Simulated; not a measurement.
# SrC4: what a guessed cell relaxes into, part 2 of 2

The task: take a trial cell of SrC4 to zero force and stress.

DFT PBE, scalar-relativistic, plane waves, PAW.

## (4) Full relaxation

The end of the coarse run is made exact in the group found at a tolerance of 0.06 Å and reduced to its primitive cell.

File input.yaml:

```yaml
crystal:
  lattice:
    - [2.6302011862, 0.0, 0.0]
    - [0.0, 4.3442558815, 0.0]
    - [0.0, 0.0, 4.8222933574]
  atoms:
    - { symbol: Sr, position: [0.0, 0.0, 0.5] }
    - { symbol: C, position: [0.5, 0.830690063, 0.0] }
    - { symbol: C, position: [0.0, 0.333950334, 0.0] }
    - { symbol: C, position: [0.5, 0.169309937, 0.0] }
    - { symbol: C, position: [0.0, 0.666049666, 0.0] }
basis:
  ecutwfc: 420
kpoints:
  mp_grid: { grid: [14, 10, 8] }
hamiltonian:
  xc: pbe
scf:
  occupations: { method: gaussian, width: 0.1 }
output:
  forces: true
  stress: true
  eigenvalues: true
  write_density: true
  write_potential: true
  elf: true
  volumetric_format: npy
relax:
  adjacent_minimum: "off"
  f_tol: 0.01
  max_steps: 80
  cell: { stress_tol: 0.05 }
```

On the command line:

```sh
> dft run input.yaml --threads 1 --pin off --max-ram 2048MiB --backend cpu --events-out ev --progress --plain --runs-dir out
```

Standard output:

```text
Warning: RAYON_NUM_THREADS=1 ignored (pool sized by the plan → 1); use --threads N
Engine: dft, x86_64-unknown-linux-gnu
Pseudopotentials: kind: paw
Pseudopotential: Sr, paw, valence charge 10, recommended cutoff 420 eV (normal), Sr.paw
Pseudopotential: C, paw, valence charge 4, recommended cutoff 420 eV (normal), C.paw
Functional definition: PBE
  parameter kappa = 0.804
  parameter beta = 0.06672455060314922
  exchange = pbe_x(kappa = kappa, mu = beta*pi^2/3)
  correlation = pbe_c(beta = beta)
Crystal: 5 atoms, lattice volume = 55.101 Å³
Basis set: ecut = 420 eV, 1083 PW (Γ), exchange–correlation on 36×60×72 points (8 copies of the dense FFT grid, shifted against one another)
Bands: 18, of which v1, the nominal top of the filled ones, is band 13 counted from 1 (12 counted from 0)
Symmetry: 8 space group operations
Space group: Pmmm (ITA 47), of the structure as read, at distance tolerance 3.8e-5 Å
k-points: 240 of 1120
Non-local potential: Sr, projectors of the file, l = 0: 3, l = 1: 2, l = 2: 2
Non-local potential: C, projectors of the file, l = 0: 2, l = 1: 2, l = 2: 1
PAW form: soft (Blöchl's): semilocal exchange-correlation on the pseudo side does not see the compensation charge
PAW one-centre angular grid: Sr, 110 points (default); XC on 64 Gauss nodes
PAW one-centre angular grid: C, 110 points (default); XC on 64 Gauss nodes
Initial density: superposition of atomic densities (neutral atoms: chi_scale 0, normalization atom), corrected by the library's trained network
Initial wavefunctions: pseudopotential atomic-orbital guess
Functional: x = pbe(κ = 0.804, μ = 0.2195149727645171), c = pbe(β = 0.06672455060314922)
SCF iter   1: F=—  HF=-4546.426182 eV  |F-HF|=—  |Δ(HF+E_count)|=         —  Δρ=9.07e-3  dr2=7.39e-2  ethr=1.77e-3  ⟨swp⟩=8.9  Hψ=30901  notcnv=0
preconditioner: auto → Kerker (q_TF=auto, 2.407 Å⁻¹)  [metal: Δε(μ)=0.007 eV  Ē_g=14.855 eV  σ=0.100 eV  W_gap=0.04  n_scr=10 (ndim 8)  ℏωp=24.5 eV  f_vac=0.000  D(μ)=1.36/eV (n_scr^D=8)]
SCF iter   2: F=—  HF=-4546.419559 eV  |F-HF|=—  |Δ(HF+E_count)|=   6.62e-3  Δρ=4.89e-3  dr2=2.36e-2  ethr=2.84e-4  ⟨swp⟩=1.1  Hψ=6259  notcnv=0  defer=1
SCF iter   3: F=—  HF=-4546.417906 eV  |F-HF|=—  |Δ(HF+E_count)|=   1.65e-3  Δρ=1.63e-3  dr2=3.24e-3  ethr=9.07e-5  ⟨swp⟩=2.3  Hψ=5898  notcnv=0  defer=1
SCF iter   4: F=—  HF=-4546.417775 eV  |F-HF|=—  |Δ(HF+E_count)|=   1.31e-4  Δρ=5.21e-4  dr2=2.58e-4  ethr=1.25e-5  ⟨swp⟩=2.6  Hψ=6871  notcnv=0  defer=1
SCF iter   5: F=—  HF=-4546.417793 eV  |F-HF|=—  |Δ(HF+E_count)|=   1.87e-5  Δρ=1.92e-4  dr2=2.43e-5  ethr=9.92e-7  ⟨swp⟩=2.3  Hψ=6371  notcnv=0  defer=1
SCF iter   6: F=—  HF=-4546.417766 eV  |F-HF|=—  |Δ(HF+E_count)|=   2.74e-5  Δρ=6.15e-5  dr2=2.77e-6  ethr=9.36e-8  ⟨swp⟩=2.4  Hψ=7220  notcnv=0  defer=15
SCF iter   7: F=—  HF=-4546.417768 eV  |F-HF|=—  |Δ(HF+E_count)|=   1.59e-6  Δρ=1.27e-5  dr2=1.25e-7  ethr=1.07e-8  ⟨swp⟩=2.2  Hψ=6900  notcnv=0  defer=15
SCF iter   8: F=-4546.417768 eV  HF=-4546.417768 eV  |F-HF|=6.30e-9  |Δ(HF+E_count)|=   7.01e-8  Δρ=3.53e-6  dr2=7.69e-9  ethr=3.85e-10  ⟨swp⟩=13.8  Hψ=36076  notcnv=0
SCF 1 converged in 8 iterations: F = -4546.417768 eV  dr2 = 7.69e-9
relax step   1: F+E_penalty+E_count = -4546.41776762 eV  Δ(F+E_penalty+E_count) = +0.000e0 eV  max|allowed force component| = 1.545e-1 eV/Å  Δτ_max = 0.0000 Å  P = +0.160 GPa  Ω = 55.101 Å³  (8 SCF iters, dr2 threshold 1.00e-7 eV, accepted)
Crystal: 5 atoms, lattice volume = 55.533 Å³
Basis set: ecut = 420 eV, 1079 PW (Γ), exchange–correlation on 36×60×72 points (8 copies of the dense FFT grid, shifted against one another)
Initial density: handed on by an earlier stage of this run
Initial wavefunctions: those handed on with the density
iter 1 solved again at ethr=9.56e-6 eV; its pass at ethr=3.10e-3 eV (dr2=2.48e-3 eV) is discarded
SCF iter   1: F=—  HF=-4546.418691 eV  |F-HF|=—  |Δ(HF+E_count)|=         —  Δρ=1.51e-3  dr2=2.58e-3  ethr=9.56e-6  ⟨swp⟩=2.4  Hψ=30751  notcnv=0
preconditioner: auto → Kerker (q_TF=auto, 2.404 Å⁻¹)  [metal: Δε(μ)=0.005 eV  Ē_g=14.752 eV  σ=0.100 eV  W_gap=0.03  n_scr=10 (ndim 8)  ℏωp=24.4 eV  f_vac=0.000  D(μ)=1.41/eV (n_scr^D=8)]
SCF iter   2: F=—  HF=-4546.418331 eV  |F-HF|=—  |Δ(HF+E_count)|=   3.60e-4  Δρ=8.18e-4  dr2=9.89e-4  ethr=9.56e-6  ⟨swp⟩=1.0  Hψ=4327  notcnv=0
SCF iter   3: F=—  HF=-4546.418101 eV  |F-HF|=—  |Δ(HF+E_count)|=   2.30e-4  Δρ=2.74e-4  dr2=1.12e-4  ethr=3.80e-6  ⟨swp⟩=1.2  Hψ=4519  notcnv=0
SCF iter   4: F=—  HF=-4546.418052 eV  |F-HF|=—  |Δ(HF+E_count)|=   4.87e-5  Δρ=1.60e-4  dr2=1.87e-5  ethr=4.32e-7  ⟨swp⟩=2.0  Hψ=6135  notcnv=0
SCF iter   5: F=—  HF=-4546.418051 eV  |F-HF|=—  |Δ(HF+E_count)|=   1.45e-6  Δρ=5.64e-5  dr2=1.67e-6  ethr=7.19e-8  ⟨swp⟩=2.4  Hψ=6972  notcnv=0
SCF iter   6: F=-4546.418052 eV  HF=-4546.418052 eV  |F-HF|=3.81e-8  |Δ(HF+E_count)|=   5.62e-7  Δρ=1.58e-5  dr2=1.44e-7  ethr=1.92e-9  ⟨swp⟩=13.4  Hψ=39703  notcnv=0
SCF 2 converged in 6 iterations: F = -4546.418052 eV  dr2 = 1.44e-7
relax step   2: F+E_penalty+E_count = -4546.41805156 eV  Δ(F+E_penalty+E_count) = -2.839e-4 eV  max|allowed force component| = 6.218e-2 eV/Å  Δτ_max = 0.0021 Å  P = -0.450 GPa  Ω = 55.533 Å³  energy of the carried Pulay correction = -9.992e-4 eV  (6 SCF iters, dr2 threshold 5.00e-7 eV, accepted)
Crystal: 5 atoms, lattice volume = 55.320 Å³
iter 1 solved again at ethr=2.02e-6 eV; its pass at ethr=3.10e-3 eV (dr2=5.26e-4 eV) is discarded
SCF iter   1: F=—  HF=-4546.419175 eV  |F-HF|=—  |Δ(HF+E_count)|=         —  Δρ=6.42e-4  dr2=5.06e-4  ethr=2.02e-6  ⟨swp⟩=2.0  Hψ=27833  notcnv=0
preconditioner: auto → Kerker (q_TF=auto, 2.406 Å⁻¹)  [metal: Δε(μ)=0.013 eV  Ē_g=14.790 eV  σ=0.100 eV  W_gap=0.07  n_scr=10 (ndim 8)  ℏωp=24.5 eV  f_vac=0.000  D(μ)=1.39/eV (n_scr^D=8)]
SCF iter   2: F=—  HF=-4546.419099 eV  |F-HF|=—  |Δ(HF+E_count)|=   7.62e-5  Δρ=3.13e-4  dr2=1.56e-4  ethr=1.95e-6  ⟨swp⟩=1.0  Hψ=4332  notcnv=0
SCF iter   3: F=—  HF=-4546.419031 eV  |F-HF|=—  |Δ(HF+E_count)|=   6.74e-5  Δρ=1.36e-4  dr2=2.64e-5  ethr=5.99e-7  ⟨swp⟩=2.1  Hψ=5532  notcnv=0
SCF iter   4: F=—  HF=-4546.419026 eV  |F-HF|=—  |Δ(HF+E_count)|=   5.22e-6  Δρ=6.06e-5  dr2=3.98e-6  ethr=1.01e-7  ⟨swp⟩=2.1  Hψ=6093  notcnv=0
SCF iter   5: F=-4546.419026 eV  HF=-4546.419026 eV  |F-HF|=1.04e-7  |Δ(HF+E_count)|=   4.53e-7  Δρ=2.73e-5  dr2=4.14e-7  ethr=1.92e-9  ⟨swp⟩=10.4  Hψ=38293  notcnv=0
SCF 3 converged in 5 iterations: F = -4546.419026 eV  dr2 = 4.14e-7
relax step   3: F+E_penalty+E_count = -4546.41902558 eV  Δ(F+E_penalty+E_count) = -9.740e-4 eV  max|allowed force component| = 3.339e-2 eV/Å  Δτ_max = 0.0004 Å  P = -0.048 GPa  Ω = 55.320 Å³  energy of the carried Pulay correction = -5.082e-4 eV  (5 SCF iters, dr2 threshold 5.00e-7 eV, accepted)
[... 7 lines left out ...]
relax step   4: F+E_penalty+E_count = -4546.41907626 eV  Δ(F+E_penalty+E_count) = -5.069e-5 eV  max|allowed force component| = 1.169e-2 eV/Å  Δτ_max = 0.0003 Å  P = -0.005 GPa  Ω = 55.307 Å³  energy of the carried Pulay correction = -4.792e-4 eV  (3 SCF iters, dr2 threshold 6.97e-8 eV, accepted)
[... 8 lines left out ...]
relax step   5: F+E_penalty+E_count = -4546.41907542 eV  Δ(F+E_penalty+E_count) = +8.401e-7 eV  max|allowed force component| = 1.518e-3 eV/Å  Δτ_max = 0.0002 Å  P = -0.002 GPa  Ω = 55.309 Å³  energy of the carried Pulay correction = -4.821e-4 eV  (4 SCF iters, dr2 threshold 8.55e-9 eV, accepted)
[... 10 lines left out ...]
relax step   6: F+E_penalty+E_count = -4546.41964559 eV  Δ(F+E_penalty+E_count) = -5.702e-4 eV  max|allowed force component| = 1.207e-3 eV/Å  Δτ_max = 0.0000 Å  P = +0.012 GPa  Ω = 55.309 Å³  stress off target by 6.52e-2 GPa  SCF on the basis re-selected at this cell (its energy is not comparable with the rows above)  (6 SCF iters)
[... 10 lines left out ...]
relax step   7: F+E_penalty+E_count = -4546.41960816 eV  Δ(F+E_penalty+E_count) = +3.744e-5 eV  max|allowed force component| = 2.025e-4 eV/Å  Δτ_max = 0.0000 Å  P = +0.000 GPa  Ω = 55.325 Å³  energy of the carried Pulay correction = -4.212e-5 eV  (5 SCF iters, dr2 threshold 1.06e-8 eV, accepted)
iter 1 solved again at ethr=2.67e-6 eV; its pass at ethr=3.10e-3 eV (dr2=6.94e-4 eV) is discarded
SCF iter   1: F=—  HF=-4546.419685 eV  |F-HF|=—  |Δ(HF+E_count)|=         —  Δρ=8.26e-6  dr2=4.96e-8  ethr=2.67e-6  ⟨swp⟩=3.4  Hψ=41445  notcnv=0
eigensolver tolerance schedule: the retry pair's looser diagonalisation over-reported the residual by 13990.84 of it (diagonalisation noise at an unbounded share of the residual, at the tolerance the schedule requests for it); recorded, not acted on — ethr = c·dr2/N_el stays at c = 1.0e-1
preconditioner: auto → Kerker (q_TF=auto, 2.406 Å⁻¹)  [metal: Δε(μ)=0.010 eV  Ē_g=14.783 eV  σ=0.100 eV  W_gap=0.06  n_scr=10 (ndim 8)  ℏωp=24.5 eV  f_vac=0.000  D(μ)=1.39/eV (n_scr^D=8)]
SCF iter   2: F=—  HF=-4546.419653 eV  |F-HF|=—  |Δ(HF+E_count)|=   3.19e-5  Δρ=4.64e-6  dr2=1.22e-8  ethr=1.91e-10  ⟨swp⟩=4.1  Hψ=12292  notcnv=0
SCF iter   3: F=—  HF=-4546.419653 eV  |F-HF|=—  |Δ(HF+E_count)|=  3.11e-10  Δρ=3.20e-6  dr2=5.36e-9  ethr=4.68e-11  ⟨swp⟩=1.0  Hψ=4325  notcnv=0
SCF iter   4: F=—  HF=-4546.419653 eV  |F-HF|=—  |Δ(HF+E_count)|=  9.40e-10  Δρ=6.31e-7  dr2=2.19e-10  ethr=2.06e-11  ⟨swp⟩=2.3  Hψ=6740  notcnv=0
SCF iter   5: F=—  HF=-4546.419653 eV  |F-HF|=—  |Δ(HF+E_count)|=  9.55e-11  Δρ=5.05e-7  dr2=1.60e-10  ethr=1.00e-12  ⟨swp⟩=9.9  Hψ=29204  notcnv=0
SCF iter   6: F=—  HF=-4546.419653 eV  |F-HF|=—  |Δ(HF+E_count)|=  3.64e-12  Δρ=3.61e-7  dr2=9.14e-11  ethr=1.00e-12  ⟨swp⟩=1.0  Hψ=4320  notcnv=0
SCF iter   7: F=-4546.419653 eV  HF=-4546.419653 eV  |F-HF|=1.64e-11  |Δ(HF+E_count)|=  9.09e-13  Δρ=2.55e-7  dr2=4.65e-11  ethr=1.00e-12  ⟨swp⟩=5.0  Hψ=20295  notcnv=0
SCF 8 converged in 7 iterations: F = -4546.419653 eV  dr2 = 4.65e-11
relax step   8: F+E_penalty+E_count = -4546.41965343 eV  Δ(F+E_penalty+E_count) = -4.527e-5 eV  max|allowed force component| = 2.127e-4 eV/Å  Δτ_max = 0.0000 Å  P = +0.001 GPa  Ω = 55.325 Å³  stress off target by 4.14e-3 GPa  SCF on the basis re-selected at this cell (its energy is not comparable with the rows above)  (7 SCF iters)
basis re-selected at this cell: Δ(F+E_penalty+E_count) = -4.527e-5 eV, ΔP = +0.000 GPa vs the last step (what re-selecting the basis moved, of the pressure what is left beyond the Pulay correction that the steps carried, after the strain that the cell walked since its last selection, with what the two solves' SCF thresholds leave and, on support functions, any second-order correction that the steps lacked; it is no measure of the basis error at this ecutwfc). This SCF's stress stands 4.14e-3 GPa from its target on what of the cell is left free (relax.cell.stress_tol is 5.00e-2 GPa) and its largest allowed force component is 2.13e-4 eV/Å (relax.f_tol is 1.00e-2 eV/Å): within both
SCF converged after 7 iterations
Free energy (F): -4546.419653 eV
Harris-Foulkes:  -4546.419653 eV  (|F-HF|=1.64e-11)
Internal energy: -4546.412700 eV  (E = F + TS)
E sigma→0 (E₀):  -4546.416177 eV
Entropy (-TS):   -0.006953 eV (-1.391 meV/atom)
Fermi energy:    11.798063 eV
--- Per-component energies (eV) ---
  E_band       = -47.865005
  E_kinetic    = 613.230161
  E_local      = -1109.589202  (includes V_loc(G=0)·N_el)
  E_nonlocal   = 307.109909
  E_hartree    = 305.644230
  E_xc         = -367.646182
  E_vxc        = -403.366684  (∫ρ·V_xc dr)
  E_paw        = -3091.207686  (= ΣΔE_a)
  E_vpaw       = -66.537696  (= ΣTr[D̂ρ^β])
  E_aug_tail   = 0.000028  (compensation charges beyond the density's cutoff)
  E_ewald      = -1203.953959
  E_smearing   = -0.006953  (= −TS)
  E_closure    = -0.000000  (closes the sum)
  Σ components = -4546.419653   (vs F -4546.419653, Δ=0.00e0)
--- Forces (eV/Å), atoms counted from 1 ---
  atom   1  Sr    -0.00000000    -0.00000000     0.00000000
  atom   2  C      0.00000000     0.00008022    -0.00000000
  atom   3  C      0.00000000     0.00021265    -0.00000000
  atom   4  C     -0.00000000    -0.00008022     0.00000000
  atom   5  C     -0.00000000    -0.00021265     0.00000000
  max |Σ_I F_I| component: 5.55e-17 eV/Å
--- Stress (GPa, compression-positive) ---
       -0.000890      -0.000000       0.000000
       -0.000000      -0.001607       0.000000
        0.000000       0.000000       0.004141
  P = ⅓ Tr σ = 0.0005 GPa (0.005 kbar)
--- Band table (eV; the first three rows and the last of 240) ---
  k-point 0: bands = ["-25.1762", "-8.5126", "-7.3704", "-7.0957", "-4.7586", "-3.0827", "-2.4106", "3.6420", "3.6671", "7.0580", "7.1136", "7.4640", "10.2754", "11.4337", "11.7814", "15.1364", "16.7291", "17.4338"]
  k-point 1: bands = ["-25.1756", "-8.7042", "-7.1287", "-7.0849", "-4.7576", "-3.1163", "-2.3835", "3.4577", "3.6611", "7.0585", "7.2315", "7.4662", "10.3236", "11.1309", "12.1709", "15.2499", "16.7519", "17.2004"]
  k-point 2: bands = ["-25.1741", "-9.0164", "-7.0582", "-6.6928", "-4.7552", "-3.1968", "-2.3099", "3.0261", "3.6473", "7.0599", "7.4722", "7.5330", "10.0972", "11.1728", "12.7774", "15.2516", "16.1757", "17.0663"]
  k-point 239: bands = ["-24.2406", "-9.4327", "-6.6788", "-6.3044", "-4.1705", "-3.8097", "-2.2287", "-1.9451", "4.4058", "4.5456", "7.2611", "7.6676", "9.0248", "10.5799", "12.5238", "14.1895", "16.4317", "16.6582"]
--- Relaxed structure (6 steps of the walk, 6 accepted, 2 SCFs on fresh bases) ---
  F+E_penalty+E_count = -4546.41965343 eV   max|allowed force component| = 2.127e-4 eV/Å   (the final SCF, on the basis selected at the relaxed cell)
  cell:  # Å, volume = 55.3251 Å³
    - [2.6331608774424184, 4.65920362028471e-33, -9.775038053904685e-19]
    - [7.695512557711443e-33, 4.33290027359299, -8.79487916305342e-33]
    - [-1.7921861385736746e-18, -9.762658674811806e-33, 4.849152121941713]
  atoms:
    - { symbol: Sr, position: [9.14816723583937e-34, 1.754799149320945e-20, 0.49999999999999994] }
    - { symbol: C, position: [0.49999999999999994, 0.8306386707324374, 3.611118645726067e-35] }
    - { symbol: C, position: [-1.1281075013863506e-33, 0.333282580873836, 1.7972122613493006e-34] }
    - { symbol: C, position: [0.49999999999999994, 0.16936132926756262, 1.2037062152420224e-35] }
    - { symbol: C, position: [5.125631346156062e-34, 0.6667174191261639, -1.7972122613492972e-34] }
```

Run time: 60 s. Hardware: 1 thread of Intel Xeon 6975P-C (Granite Rapids), shared host; peak memory 0.51 GiB.

Relaxation path:

```csv
step,E - E(step 1) (eV/cell),largest force component (eV/Å),pressure (GPa),volume (Å³)
1,0.0000,0.1545,0.16,55.10
2,-0.0003,0.0622,-0.45,55.53
3,-0.0013,0.0334,-0.05,55.32
4,-0.0013,0.0117,0.00,55.31
5,-0.0013,0.0015,0.00,55.31
6,-0.0019,0.0012,0.01,55.31
7,-0.0018,0.0002,0.00,55.33
8,-0.0019,0.0002,0.00,55.33
```

Step 1 is the start. Steps 6, 8 each repeat the geometry before them on a plane-wave basis chosen anew, so the energy can jump there without any move.

|  | before | after | change |
| --- | --- | --- | --- |
| a (Å) | 2.630 | 2.633 | +0.1 % |
| b (Å) | 4.344 | 4.333 | -0.3 % |
| c (Å) | 4.822 | 4.849 | +0.6 % |
| volume (Å³/atom) | 11.02 | 11.07 | +0.4 % |
| shortest distance (Å) | 1.443 | 1.445 | +0.1 % |
| space group (0.01 Å) | Pmmm | Pmmm | same |

The run keeps the 8 symmetry operations of the start, so it could not have lowered the symmetry.

Density in a lattice plane of the grid's cell (edges 4.33 and 4.85 Å, at 0.000 of the third edge), which holds Sr and C.

Values in e/Å³, 12 rows by 10 columns:
```
0.12 0.25 0.80 1.44 1.42 1.19 1.42 1.44 0.80 0.25
0.10 0.16 0.34 0.54 0.49 0.41 0.49 0.54 0.34 0.16
0.24 0.20 0.16 0.17 0.14 0.12 0.14 0.17 0.16 0.20
1.35 0.88 0.27 0.09 0.06 0.05 0.06 0.09 0.27 0.88
2.57 2.31 0.74 0.12 0.05 0.04 0.05 0.12 0.74 2.31
1.26 2.62 1.07 0.16 0.05 0.04 0.05 0.16 1.07 2.62
2.57 2.31 0.74 0.12 0.05 0.04 0.05 0.12 0.74 2.31
1.35 0.88 0.27 0.09 0.06 0.05 0.06 0.09 0.27 0.88
0.24 0.20 0.16 0.17 0.14 0.12 0.14 0.17 0.16 0.20
0.10 0.16 0.34 0.54 0.49 0.41 0.49 0.54 0.34 0.16
0.12 0.25 0.80 1.44 1.42 1.19 1.42 1.44 0.80 0.25
0.13 0.32 1.10 1.74 2.01 1.92 2.01 1.74 1.10 0.32
```
Columns run along the first of these edges and rows up along the second, over one cell in 10 and 12 even steps from the bottom left corner. Atoms in the plane (fractional): Sr at (0.00, 0.50), C at (0.33, 0.00), C at (0.67, 1.00).

ELF in the same plane.

Values, 12 rows by 10 columns:
```
0.03 0.20 0.60 0.49 0.65 0.88 0.65 0.49 0.60 0.20
0.03 0.12 0.51 0.71 0.68 0.66 0.68 0.71 0.51 0.12
0.19 0.11 0.12 0.33 0.38 0.30 0.38 0.33 0.12 0.11
0.84 0.72 0.26 0.07 0.10 0.11 0.10 0.07 0.26 0.72
0.57 0.81 0.70 0.13 0.06 0.11 0.06 0.13 0.70 0.81
0.00 0.63 0.79 0.21 0.07 0.13 0.07 0.21 0.79 0.63
0.57 0.81 0.70 0.13 0.06 0.11 0.06 0.13 0.70 0.81
0.84 0.72 0.26 0.07 0.10 0.11 0.10 0.07 0.26 0.72
0.19 0.11 0.12 0.33 0.38 0.30 0.38 0.33 0.12 0.11
0.03 0.12 0.51 0.71 0.68 0.66 0.68 0.71 0.51 0.12
0.03 0.20 0.60 0.49 0.65 0.88 0.65 0.49 0.60 0.20
0.03 0.22 0.50 0.06 0.38 0.92 0.38 0.06 0.50 0.22
```
Columns run along the first of these edges and rows up along the second, over one cell in 10 and 12 even steps from the bottom left corner. Atoms in the plane (fractional): Sr at (0.00, 0.50), C at (0.33, 0.00), C at (0.67, 1.00).

Both are smooth fields of the valence electrons: close to the nuclei they are not physical.

Outside the cores ELF peaks at 0.92 on the C–C line, 0.7 Å from C; 0.74 beside C, off the lines to its neighbours, 0.8 Å from C.

## (5) Summary of results

This closing draws on all 2 parts. Changes of volume or cell count from the first structure of part 1.

```
                              quantity                                                                      value
symmetry at the end (tolerance 0.05 Å)                                                  space group Pmmm (No. 47)
                     conventional cell  a = 2.633 Å, b = 4.333 Å, c = 4.849 Å, α = 90.00°, β = 90.00°, γ = 90.00°
                                volume                                                              11.07 Å³/atom
              energy over the elements                                                              +0.32 eV/atom
                       gap on the mesh                                                               none (metal)
```

**Reading.** The space group Pmmm (No. 47) is kept, and the volume per atom grows by 35.0 % from the first guess. With a positive formation energy it can't be a ground state. No finished test with a distortion of lower symmetry is shown, so the end may be a saddle point.
